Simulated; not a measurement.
# BiC3: one candidate structure, part 2 of 4

Aim: relax BiC3 from this start, Na3As type (P6_3/mmc, No. 194), and see where it ends.

DFT PBE, scalar-relativistic, plane waves, PAW.

### 3 Rough relaxation on the coarse mesh


input.yaml

```yaml
crystal:
  lattice:
    - [4.3408145534, 0.0, 0.0]
    - [-2.1704072767, 3.7592556764, 0.0]
    - [0.0, 0.0, 7.5835102088]
  atoms:
    - { symbol: Bi, position: [0.3333333333, 0.6666666667, 0.25] }
    - { symbol: Bi, position: [0.6666666667, 0.3333333333, 0.75] }
    - { symbol: C, position: [0.0, 0.0, 0.25] }
    - { symbol: C, position: [0.0, 0.0, 0.75] }
    - { symbol: C, position: [0.3333333333, 0.6666666667, 0.5833] }
    - { symbol: C, position: [0.6666666667, 0.3333333333, 0.0833] }
    - { symbol: C, position: [0.3333333333, 0.6666666667, 0.9167] }
    - { symbol: C, position: [0.6666666667, 0.3333333333, 0.4167] }
basis:
  ecutwfc: 420
kpoints:
  mp_grid: { grid: [6, 6, 2] }
hamiltonian:
  xc: pbe
scf:
  occupations: { method: gaussian, width: 0.1 }
  lower_state_search: "off"
output:
  forces: true
  stress: true
  eigenvalues: true
relax:
  adjacent_minimum: "off"
  f_tol: 0.04
  max_steps: 70
  cell: { stress_tol: 0.4 }
```

On the command line:

```console
$ dft run input.yaml --threads 1 --pin off --max-ram 2560MiB --backend cpu --events-out ev --progress --plain --runs-dir out
```

The log of the run:

```text
Warning: RAYON_NUM_THREADS=1 ignored (pool sized by the plan → 1); use --threads N
Engine: dft, x86_64-unknown-linux-gnu
Pseudopotentials: kind: paw
Pseudopotential: Bi, paw, valence charge 15, recommended cutoff 420 eV (normal), Bi.paw
Pseudopotential: C, paw, valence charge 4, recommended cutoff 420 eV (normal), C.paw
Functional definition: PBE
  parameter kappa = 0.804
  parameter beta = 0.06672455060314922
  exchange = pbe_x(kappa = kappa, mu = beta*pi^2/3)
  correlation = pbe_c(beta = beta)
Crystal: 8 atoms, lattice volume = 123.749 Å³
Basis set: ecut = 420 eV, 2443 PW (Γ), exchange–correlation on 60×60×108 points (8 copies of the dense FFT grid, shifted against one another)
Bands: 35, of which v1, the nominal top of the filled ones, is band 27 counted from 1 (26 counted from 0)
Symmetry: 24 space group operations
Space group: P63/mmc (ITA 194), of the structure as read, at distance tolerance 5.0e-5 Å
k-points: 14 of 72
Non-local potential: Bi, projectors of the file, l = 0: 2, l = 1: 2, l = 2: 2, l = 3: 2
Non-local potential: C, projectors of the file, l = 0: 2, l = 1: 2, l = 2: 1
PAW form: soft (Blöchl's): semilocal exchange-correlation on the pseudo side does not see the compensation charge
PAW one-centre angular grid: Bi, 590 points (default); XC on 64 Gauss nodes
PAW one-centre angular grid: C, 110 points (default); XC on 64 Gauss nodes
Initial density: superposition of atomic densities (neutral atoms: chi_scale 0, normalization atom), corrected by the library's trained network
Initial wavefunctions: pseudopotential atomic-orbital guess
Functional: x = pbe(κ = 0.804, μ = 0.2195149727645171), c = pbe(β = 0.06672455060314922)
SCF iter   1: F=—  HF=-26269.307026 eV  |F-HF|=—  |Δ(HF+E_count)|=         —  Δρ=6.66e-3  dr2=9.46e-2  ethr=1.77e-3  ⟨swp⟩=5.6  Hψ=1968  notcnv=0
preconditioner: auto → Kerker (q_TF=auto, 2.376 Å⁻¹)  [metal: Δε(μ)=0.036 eV  Ē_g=13.072 eV  σ=0.100 eV  W_gap=0.20  n_scr=34 (ndim 8)  ℏωp=24.5 eV  f_vac=0.000  D(μ)=3.77/eV (n_scr^D=22)]
SCF iter   2: F=—  HF=-26269.296978 eV  |F-HF|=—  |Δ(HF+E_count)|=   1.00e-2  Δρ=3.21e-3  dr2=2.12e-2  ethr=1.75e-4  ⟨swp⟩=1.0  Hψ=602  notcnv=0  defer=1
preconditioner: auto → Resta (q_TF=auto, 2.376 Å⁻¹)  ε∞=4.5  [insulator: Δε(μ)=0.131 eV  Ē_g=13.119 eV  σ=0.100 eV  W_gap=0.52  n_scr=34 (ndim 8)  ℏωp=24.5 eV  f_vac=0.000  D(μ)=3.89/eV (n_scr^D=34)  ε∞_Penn≈4.5]
SCF iter   3: F=—  HF=-26269.294859 eV  |F-HF|=—  |Δ(HF+E_count)|=   2.12e-3  Δρ=3.70e-4  dr2=1.01e-4  ethr=3.92e-5  ⟨swp⟩=2.0  Hψ=562  notcnv=0  defer=1
SCF iter   4: F=—  HF=-26269.294892 eV  |F-HF|=—  |Δ(HF+E_count)|=   3.30e-5  Δρ=8.07e-5  dr2=7.29e-6  ethr=1.88e-7  ⟨swp⟩=2.1  Hψ=848  notcnv=0  defer=1
SCF iter   5: F=—  HF=-26269.294858 eV  |F-HF|=—  |Δ(HF+E_count)|=   3.39e-5  Δρ=2.34e-5  dr2=4.13e-7  ethr=1.35e-8  ⟨swp⟩=2.0  Hψ=830  notcnv=0  defer=1
SCF iter   6: F=-26269.294858 eV  HF=-26269.294858 eV  |F-HF|=1.52e-9  |Δ(HF+E_count)|=   1.32e-7  Δρ=4.91e-6  dr2=2.48e-8  ethr=1.85e-10  ⟨swp⟩=9.4  Hψ=2358  notcnv=0
SCF 1 converged in 6 iterations: F = -26269.294858 eV  dr2 = 2.48e-8
relax step   1: F+E_penalty+E_count = -26269.29485816 eV  Δ(F+E_penalty+E_count) = +0.000e0 eV  max|allowed force component| = 4.885e-1 eV/Å  Δτ_max = 0.0000 Å  P = -9.269 GPa  Ω = 123.749 Å³  (6 SCF iters, dr2 threshold 1.00e-7 eV, accepted)
Crystal: 8 atoms, lattice volume = 107.736 Å³
Basis set: ecut = 420 eV, 2065 PW (Γ), exchange–correlation on 60×60×108 points (8 copies of the dense FFT grid, shifted against one another)
Initial density: handed on by an earlier stage of this run
Initial wavefunctions: those handed on with the density
iter 1 solved again at ethr=4.29e-4 eV; its pass at ethr=3.10e-3 eV (dr2=2.32e-1 eV) is discarded
SCF iter   1: F=—  HF=-26270.011026 eV  |F-HF|=—  |Δ(HF+E_count)|=         —  Δρ=1.34e-2  dr2=2.33e-1  ethr=4.29e-4  ⟨swp⟩=1.0  Hψ=2712  notcnv=0
preconditioner: auto → Kerker (q_TF=auto, 2.432 Å⁻¹)  [metal: Δε(μ)=0.012 eV  Ē_g=13.476 eV  σ=0.100 eV  W_gap=0.07  n_scr=22 (ndim 8)  ℏωp=26.3 eV  f_vac=0.000  D(μ)=5.83/eV (n_scr^D=54)]
SCF iter   2: F=—  HF=-26269.971807 eV  |F-HF|=—  |Δ(HF+E_count)|=   3.92e-2  Δρ=6.75e-3  dr2=6.24e-2  ethr=4.29e-4  ⟨swp⟩=1.1  Hψ=492  notcnv=0
SCF iter   3: F=—  HF=-26269.958541 eV  |F-HF|=—  |Δ(HF+E_count)|=   1.33e-2  Δρ=8.79e-4  dr2=8.72e-4  ethr=1.15e-4  ⟨swp⟩=2.0  Hψ=723  notcnv=0
SCF iter   4: F=—  HF=-26269.958711 eV  |F-HF|=—  |Δ(HF+E_count)|=   1.71e-4  Δρ=1.74e-4  dr2=4.56e-5  ethr=1.61e-6  ⟨swp⟩=2.1  Hψ=725  notcnv=0
SCF iter   5: F=—  HF=-26269.958692 eV  |F-HF|=—  |Δ(HF+E_count)|=   1.94e-5  Δρ=5.85e-5  dr2=6.95e-6  ethr=8.45e-8  ⟨swp⟩=2.0  Hψ=706  notcnv=0
SCF iter   6: F=-26269.958694 eV  HF=-26269.958694 eV  |F-HF|=1.93e-8  |Δ(HF+E_count)|=   2.46e-6  Δρ=1.55e-5  dr2=4.22e-7  ethr=1.48e-9  ⟨swp⟩=5.1  Hψ=2421  notcnv=0
SCF 2 converged in 6 iterations: F = -26269.958694 eV  dr2 = 4.22e-7
relax step   2: F+E_penalty+E_count = -26269.95869432 eV  Δ(F+E_penalty+E_count) = -6.638e-1 eV  max|allowed force component| = 8.813e-1 eV/Å  Δτ_max = 0.0747 Å  P = +1.744 GPa  Ω = 107.736 Å³  energy of the carried Pulay correction = +2.644e-2 eV  (6 SCF iters, dr2 threshold 8.00e-7 eV, accepted)
Crystal: 8 atoms, lattice volume = 102.618 Å³
Basis set: ecut = 420 eV, 1991 PW (Γ), exchange–correlation on 60×60×108 points (8 copies of the dense FFT grid, shifted against one another)
iter 1 solved again at ethr=1.07e-3 eV; its pass at ethr=3.10e-3 eV (dr2=5.79e-1 eV) is discarded
SCF iter   1: F=—  HF=-26271.844399 eV  |F-HF|=—  |Δ(HF+E_count)|=         —  Δρ=2.55e-2  dr2=5.90e-1  ethr=1.07e-3  ⟨swp⟩=1.0  Hψ=2835  notcnv=0
preconditioner: auto → Resta (q_TF=auto, 2.451 Å⁻¹)  ε∞=4.7  [insulator: Δε(μ)=0.158 eV  Ē_g=13.969 eV  σ=0.100 eV  W_gap=0.56  n_scr=22 (ndim 8)  ℏωp=26.9 eV  f_vac=0.000  D(μ)=3.50/eV (n_scr^D=22)  ε∞_Penn≈4.7]
SCF iter   2: F=—  HF=-26271.764134 eV  |F-HF|=—  |Δ(HF+E_count)|=   8.03e-2  Δρ=1.29e-2  dr2=1.41e-1  ethr=1.07e-3  ⟨swp⟩=2.0  Hψ=574  notcnv=0
preconditioner: auto → Kerker (q_TF=auto, 2.451 Å⁻¹)  [metal: Δε(μ)=0.070 eV  Ē_g=14.041 eV  σ=0.100 eV  W_gap=0.37  n_scr=22 (ndim 8)  ℏωp=26.9 eV  f_vac=0.000  D(μ)=3.14/eV (n_scr^D=22)]
SCF iter   3: F=—  HF=-26271.740105 eV  |F-HF|=—  |Δ(HF+E_count)|=   2.40e-2  Δρ=1.50e-3  dr2=2.02e-3  ethr=2.61e-4  ⟨swp⟩=2.0  Hψ=731  notcnv=0
SCF iter   4: F=—  HF=-26271.740247 eV  |F-HF|=—  |Δ(HF+E_count)|=   1.42e-4  Δρ=2.57e-4  dr2=1.03e-4  ethr=3.74e-6  ⟨swp⟩=2.1  Hψ=729  notcnv=0
SCF iter   5: F=—  HF=-26271.740236 eV  |F-HF|=—  |Δ(HF+E_count)|=   1.13e-5  Δρ=6.32e-5  dr2=3.95e-6  ethr=1.91e-7  ⟨swp⟩=2.2  Hψ=733  notcnv=0
SCF iter   6: F=-26271.740238 eV  HF=-26271.740238 eV  |F-HF|=9.14e-8  |Δ(HF+E_count)|=   1.97e-6  Δρ=1.11e-5  dr2=8.16e-8  ethr=1.48e-9  ⟨swp⟩=7.1  Hψ=2412  notcnv=0
SCF 3 converged in 6 iterations: F = -26271.740238 eV  dr2 = 8.16e-8
relax step   3: F+E_penalty+E_count = -26271.74023773 eV  Δ(F+E_penalty+E_count) = -1.782e0 eV  max|allowed force component| = 3.673e0 eV/Å  Δτ_max = 0.1759 Å  P = +6.919 GPa  Ω = 102.618 Å³  energy of the carried Pulay correction = +3.569e-2 eV  (6 SCF iters, dr2 threshold 8.00e-7 eV, accepted)
[... from here on, the SCF cycles and remarks between the steps are left out ...]
relax step   4: F+E_penalty+E_count = -26275.14145992 eV  Δ(F+E_penalty+E_count) = -3.401e0 eV  max|allowed force component| = 3.738e0 eV/Å  Δτ_max = 0.1951 Å  P = +12.050 GPa  Ω = 101.949 Å³  energy of the carried Pulay correction = +3.693e-2 eV  (6 SCF iters, dr2 threshold 8.00e-7 eV, accepted)
relax step   5: F+E_penalty+E_count = -26270.98678876 eV  Δ(F+E_penalty+E_count) = +4.155e0 eV  max|allowed force component| = 2.780e1 eV/Å  Δτ_max = 0.1950 Å  P = +50.212 GPa  Ω = 101.704 Å³  energy of the carried Pulay correction = +3.738e-2 eV  (8 SCF iters, dr2 threshold 8.00e-7 eV, rejected (line search))
relax step   6: F+E_penalty+E_count = -26276.07860904 eV  Δ(F+E_penalty+E_count) = -9.371e-1 eV  max|allowed force component| = 3.250e0 eV/Å  Δτ_max = 0.0238 Å  P = +6.891 GPa  Ω = 106.746 Å³  energy of the carried Pulay correction = +2.820e-2 eV  (10 SCF iters, accepted)
relax step   7: F+E_penalty+E_count = -26276.94750915 eV  Δ(F+E_penalty+E_count) = -8.689e-1 eV  max|allowed force component| = 9.716e-1 eV/Å  Δτ_max = 0.0417 Å  P = +6.777 GPa  Ω = 110.969 Å³  energy of the carried Pulay correction = +2.081e-2 eV  (6 SCF iters, dr2 threshold 8.00e-7 eV, accepted)
relax step   8: F+E_penalty+E_count = -26277.57175083 eV  Δ(F+E_penalty+E_count) = -6.242e-1 eV  max|allowed force component| = 3.869e0 eV/Å  Δτ_max = 0.0260 Å  P = +8.695 GPa  Ω = 115.021 Å³  energy of the carried Pulay correction = +1.397e-2 eV  (6 SCF iters, dr2 threshold 8.00e-7 eV, accepted)
relax step   9: F+E_penalty+E_count = -26277.91644617 eV  Δ(F+E_penalty+E_count) = -3.447e-1 eV  max|allowed force component| = 2.757e0 eV/Å  Δτ_max = 0.0195 Å  P = +1.630 GPa  Ω = 123.679 Å³  energy of the carried Pulay correction = +1.095e-4 eV  (6 SCF iters, dr2 threshold 8.00e-7 eV, accepted)
relax step  10: F+E_penalty+E_count = -26278.00333058 eV  Δ(F+E_penalty+E_count) = -8.688e-2 eV  max|allowed force component| = 3.836e-1 eV/Å  Δτ_max = 0.0172 Å  P = -1.753 GPa  Ω = 124.056 Å³  energy of the carried Pulay correction = -4.733e-4 eV  (6 SCF iters, dr2 threshold 8.00e-7 eV, accepted)
relax step  11: F+E_penalty+E_count = -26278.01917371 eV  Δ(F+E_penalty+E_count) = -1.584e-2 eV  max|allowed force component| = 1.612e-1 eV/Å  Δτ_max = 0.0008 Å  P = -0.010 GPa  Ω = 122.348 Å³  energy of the carried Pulay correction = +2.177e-3 eV  (6 SCF iters, dr2 threshold 8.00e-7 eV, accepted)
relax step  12: F+E_penalty+E_count = -26278.01997501 eV  Δ(F+E_penalty+E_count) = -8.013e-4 eV  max|allowed force component| = 9.165e-3 eV/Å  Δτ_max = 0.0015 Å  P = -0.040 GPa  Ω = 122.146 Å³  energy of the carried Pulay correction = +2.492e-3 eV  (6 SCF iters, dr2 threshold 8.00e-7 eV, accepted)
relax step  13: F+E_penalty+E_count = -26278.06508656 eV  Δ(F+E_penalty+E_count) = -4.511e-2 eV  max|allowed force component| = 2.112e-2 eV/Å  Δτ_max = 0.0000 Å  P = +0.349 GPa  Ω = 122.146 Å³  stress off target by 6.44e-1 GPa  SCF on the basis re-selected at this cell (its energy is not comparable with the rows above)  (6 SCF iters)
relax step  14: F+E_penalty+E_count = -26278.06564296 eV  Δ(F+E_penalty+E_count) = -5.564e-4 eV  max|allowed force component| = 2.003e-3 eV/Å  Δτ_max = 0.0001 Å  P = +0.016 GPa  Ω = 122.844 Å³  energy of the carried Pulay correction = -1.195e-3 eV  (6 SCF iters, dr2 threshold 8.00e-7 eV, accepted)
iter 1 solved again at ethr=1.08e-7 eV; its pass at ethr=3.10e-3 eV (dr2=5.83e-5 eV) is discarded
SCF iter   1: F=—  HF=-26278.066673 eV  |F-HF|=—  |Δ(HF+E_count)|=         —  Δρ=2.95e-5  dr2=1.10e-7  ethr=1.08e-7  ⟨swp⟩=3.9  Hψ=3567  notcnv=0
preconditioner: auto → Kerker (q_TF=auto, 2.379 Å⁻¹)  [metal: Δε(μ)=0.110 eV  Ē_g=14.599 eV  σ=0.100 eV  W_gap=0.44  n_scr=22 (ndim 8)  ℏωp=24.6 eV  f_vac=0.000  D(μ)=4.31/eV (n_scr^D=34)]
SCF iter   2: F=—  HF=-26278.066701 eV  |F-HF|=—  |Δ(HF+E_count)|=   2.88e-5  Δρ=1.53e-5  dr2=2.54e-8  ethr=2.03e-10  ⟨swp⟩=3.1  Hψ=983  notcnv=0
iter 3 did not close the SCF: its close was put off for the readings that it lacked (scf_convergence_deferred on its scf_iter line)
SCF iter   3: F=-26278.066703 eV  HF=-26278.066703 eV  |F-HF|=3.27e-9  |Δ(HF+E_count)|=   1.55e-6  Δρ=1.17e-6  dr2=3.12e-10  ethr=4.71e-11  ⟨swp⟩=2.0  Hψ=730  notcnv=0
iter 4 did not close the SCF: its close was put off for the readings that it lacked (scf_convergence_deferred on its scf_iter line)
SCF iter   4: F=-26278.066703 eV  HF=-26278.066703 eV  |F-HF|=2.55e-11  |Δ(HF+E_count)|=   3.43e-9  Δρ=1.63e-7  dr2=1.82e-11  ethr=1.00e-12  ⟨swp⟩=2.1  Hψ=848  notcnv=0
iter 5 did not close the SCF: its close was put off for the readings that it lacked (scf_convergence_deferred on its scf_iter line)
SCF iter   5: F=-26278.066703 eV  HF=-26278.066703 eV  |F-HF|=3.64e-12  |Δ(HF+E_count)|=  1.46e-11  Δρ=5.10e-8  dr2=3.52e-12  ethr=1.00e-12  ⟨swp⟩=1.0  Hψ=490  notcnv=0
iter 6 did not close the SCF: its close was put off for the readings that it lacked (scf_convergence_deferred on its scf_iter line)
SCF iter   6: F=-26278.066703 eV  HF=-26278.066703 eV  |F-HF|=7.28e-12  |Δ(HF+E_count)|=  7.28e-12  Δρ=1.27e-8  dr2=2.35e-13  ethr=1.00e-12  ⟨swp⟩=1.0  Hψ=490  notcnv=0
SCF iter   7: F=-26278.066703 eV  HF=-26278.066703 eV  |F-HF|=3.64e-12  |Δ(HF+E_count)|=  3.64e-12  Δρ=2.16e-9  dr2=4.71e-15  ethr=1.00e-12  ⟨swp⟩=1.0  Hψ=1036  notcnv=0
SCF 15 converged in 7 iterations: F = -26278.066703 eV  dr2 = 4.71e-15
relax step  15: F+E_penalty+E_count = -26278.06670292 eV  Δ(F+E_penalty+E_count) = -1.060e-3 eV  max|allowed force component| = 1.844e-3 eV/Å  Δτ_max = 0.0000 Å  P = +0.029 GPa  Ω = 122.844 Å³  stress off target by 7.49e-2 GPa  SCF on the basis re-selected at this cell (its energy is not comparable with the rows above)  (7 SCF iters)
basis re-selected at this cell: Δ(F+E_penalty+E_count) = -1.060e-3 eV, ΔP = +0.013 GPa vs the last step (what re-selecting the basis moved, of the pressure what is left beyond the Pulay correction that the steps carried, after the strain that the cell walked since its last selection, with what the two solves' SCF thresholds leave and, on support functions, any second-order correction that the steps lacked; it is no measure of the basis error at this ecutwfc). This SCF's stress stands 7.49e-2 GPa from its target on what of the cell is left free (relax.cell.stress_tol is 4.00e-1 GPa) and its largest allowed force component is 1.84e-3 eV/Å (relax.f_tol is 4.00e-2 eV/Å): within both
SCF converged after 7 iterations
Free energy (F): -26278.066703 eV
Harris-Foulkes:  -26278.066703 eV  (|F-HF|=3.64e-12)
Internal energy: -26278.045161 eV  (E = F + TS)
E sigma→0 (E₀):  -26278.055932 eV
Entropy (-TS):   -0.021542 eV (-2.693 meV/atom)
Fermi energy:    8.188957 eV
--- Per-component energies (eV) ---
  E_band       = -220.111192
  E_kinetic    = 1092.906572
  E_local      = -3614.532776  (includes V_loc(G=0)·N_el)
  E_nonlocal   = 1297.057916
  E_hartree    = 1119.122466
  E_xc         = -578.370918
  E_vxc        = -628.154458  (∫ρ·V_xc dr)
  E_paw        = -21916.023686  (= ΣΔE_a)
  E_vpaw       = -605.632616  (= ΣTr[D̂ρ^β])
  E_aug_tail   = -0.000760  (compensation charges beyond the density's cutoff)
  E_ewald      = -3678.203974
  E_smearing   = -0.021542  (= −TS)
  E_closure    = 0.000000  (closes the sum)
  Σ components = -26278.066703   (vs F -26278.066703, Δ=0.00e0)
--- Forces (eV/Å), atoms counted from 1 ---
  atom   1  Bi     0.00000000     0.00000000     0.00000000
  atom   2  Bi    -0.00000000    -0.00000000     0.00000000
  atom   3  C     -0.00000000     0.00000000     0.00000000
  atom   4  C      0.00000000    -0.00000000     0.00000000
  atom   5  C     -0.00000000     0.00000000    -0.00184372
  atom   6  C      0.00000000    -0.00000000    -0.00184372
  atom   7  C     -0.00000000     0.00000000     0.00184372
  atom   8  C      0.00000000    -0.00000000     0.00184372
  max |Σ_I F_I| component: 8.33e-17 eV/Å
--- Stress (GPa, compression-positive) ---
        0.074857      -0.000000       0.000000
        0.000000       0.074857       0.000000
        0.000000       0.000000      -0.063945
  P = ⅓ Tr σ = 0.0286 GPa (0.286 kbar)
--- Band table (eV; the first three rows and the last of 14) ---
  k-point 0: bands = ["-14.7359", "-14.7112", "-14.7109", "-14.7109", "-14.6919", "-14.6919", "-14.6916", "-14.6916", "-14.6882", "-14.6882", "-7.2773", "-6.3000", "-2.3118", "-2.2937", "0.2650", "0.8917", "1.3897", "3.1175", "3.6226", "3.6226", "4.5559", "4.5559", "6.2573", "6.2573", "6.7626", "6.7626", "7.1134", "7.1664", "7.5546", "9.1999", "10.6766", "10.6766", "12.1969", "12.2780", "12.2780"]
  k-point 1: bands = ["-14.7225", "-14.7225", "-14.7056", "-14.7056", "-14.7056", "-14.7056", "-14.6858", "-14.6858", "-14.6858", "-14.6858", "-6.8320", "-6.8320", "-2.5160", "-2.5160", "0.8962", "0.8962", "3.2106", "3.2106", "4.1433", "4.1433", "4.1433", "4.1433", "4.9945", "4.9945", "6.2735", "6.2735", "6.2735", "6.2735", "8.7247", "8.7247", "11.5067", "11.5067", "11.5067", "11.5067", "13.9162"]
  k-point 2: bands = ["-14.7337", "-14.7119", "-14.7117", "-14.7106", "-14.6924", "-14.6911", "-14.6906", "-14.6898", "-14.6884", "-14.6874", "-7.1397", "-6.2375", "-2.4687", "-2.4215", "0.4218", "0.4435", "0.9524", "2.9278", "3.1731", "3.7982", "4.3973", "4.6910", "6.6372", "6.7239", "6.9442", "7.3201", "7.4479", "7.6041", "7.9590", "9.1524", "10.4651", "10.7961", "12.2900", "12.2923", "12.4911"]
  k-point 13: bands = ["-14.7196", "-14.7196", "-14.7021", "-14.7021", "-14.6946", "-14.6946", "-14.6925", "-14.6925", "-14.6866", "-14.6866", "-6.2281", "-6.2281", "-3.1083", "-3.1083", "-1.1229", "-1.1229", "3.4903", "3.4903", "3.7987", "3.7987", "4.8140", "4.8140", "5.8960", "5.8960", "6.4992", "6.4992", "7.9568", "7.9568", "9.4068", "9.4068", "11.0803", "11.0803", "11.5278", "11.5278", "13.1747"]
--- Relaxed structure (13 steps of the walk, 12 accepted, 2 SCFs on fresh bases) ---
  F+E_penalty+E_count = -26278.06670292 eV   max|allowed force component| = 1.844e-3 eV/Å   (the final SCF, on the basis selected at the relaxed cell)
  cell:  # Å, volume = 122.8443 Å³
    - [4.750617375044372, -1.2861861893086338e-33, 0.0]
    - [-2.375308687522186, 4.114155330448172, 0.0]
    - [0.0, 0.0, 6.285273861797303]
  atoms:
    - { symbol: Bi, position: [0.33333333333333337, 0.6666666666666667, 0.24999999999999997] }
    - { symbol: Bi, position: [0.6666666666666667, 0.33333333333333337, 0.7499999999999999] }
    - { symbol: C, position: [2.8125538089608525e-33, 4.511056404671336e-33, 0.24999999999999997] }
    - { symbol: C, position: [-2.3528195117858193e-33, -4.309331653581101e-33, 0.7499999999999999] }
    - { symbol: C, position: [0.33333333333333337, 0.6666666666666667, 0.6489695298587028] }
    - { symbol: C, position: [0.6666666666666667, 0.33333333333333337, 0.14896952985870318] }
    - { symbol: C, position: [0.33333333333333337, 0.6666666666666667, 0.851030470141297] }
    - { symbol: C, position: [0.6666666666666667, 0.33333333333333337, 0.35103047014129674] }
```

Run time: 35 s. Hardware: 1 thread of Intel Xeon 6975P-C (Granite Rapids), shared host; peak memory 0.42 GiB.

The steps of the relaxation:

| step | energy from step 1 (eV/cell) | largest force component (eV/Å) | pressure (GPa) | volume (Å³) |
| --- | --- | --- | --- | --- |
| 1 | 0.0000 | 0.4885 | -9.27 | 123.75 |
| 2 | -0.6638 | 0.8813 | 1.74 | 107.74 |
| 3 | -2.4454 | 3.6726 | 6.92 | 102.62 |
| 4 | -5.8466 | 3.7377 | 12.05 | 101.95 |
| 5 | -1.6919 | 27.8026 | 50.21 | 101.70 |
| 6 | -6.7838 | 3.2495 | 6.89 | 106.75 |
| 7 | -7.6527 | 0.9716 | 6.78 | 110.97 |
| 8 | -8.2769 | 3.8685 | 8.69 | 115.02 |
| 9 | -8.6216 | 2.7569 | 1.63 | 123.68 |
| 10 | -8.7085 | 0.3836 | -1.75 | 124.06 |
| 11 | -8.7243 | 0.1612 | -0.01 | 122.35 |
| 12 | -8.7251 | 0.0092 | -0.04 | 122.15 |
| 13 | -8.7702 | 0.0211 | 0.35 | 122.15 |
| 14 | -8.7708 | 0.0020 | 0.02 | 122.84 |
| 15 | -8.7718 | 0.0018 | 0.03 | 122.84 |

Step 1 is the start. Steps 13, 15 each repeat the geometry before them on a plane-wave basis chosen anew, so the energy can jump there without any move. Step 5 was tried and not accepted.

|  | before | after | change |
| --- | --- | --- | --- |
| a (Å) | 4.341 | 4.751 | +9.4 % |
| b (Å) | 4.341 | 4.751 | +9.4 % |
| c (Å) | 7.584 | 6.285 | -17.1 % |
| volume (Å³/atom) | 15.47 | 15.36 | -0.7 % |
| shortest distance (Å) | 2.506 | 1.270 | -49.3 % |
| space group (0.01 Å) | P6_3/mmc | P6_3/mmc | same |

The run keeps the 24 symmetry operations of the start, so it could not have lowered the symmetry.

(Part 2 of 4 ends here.)
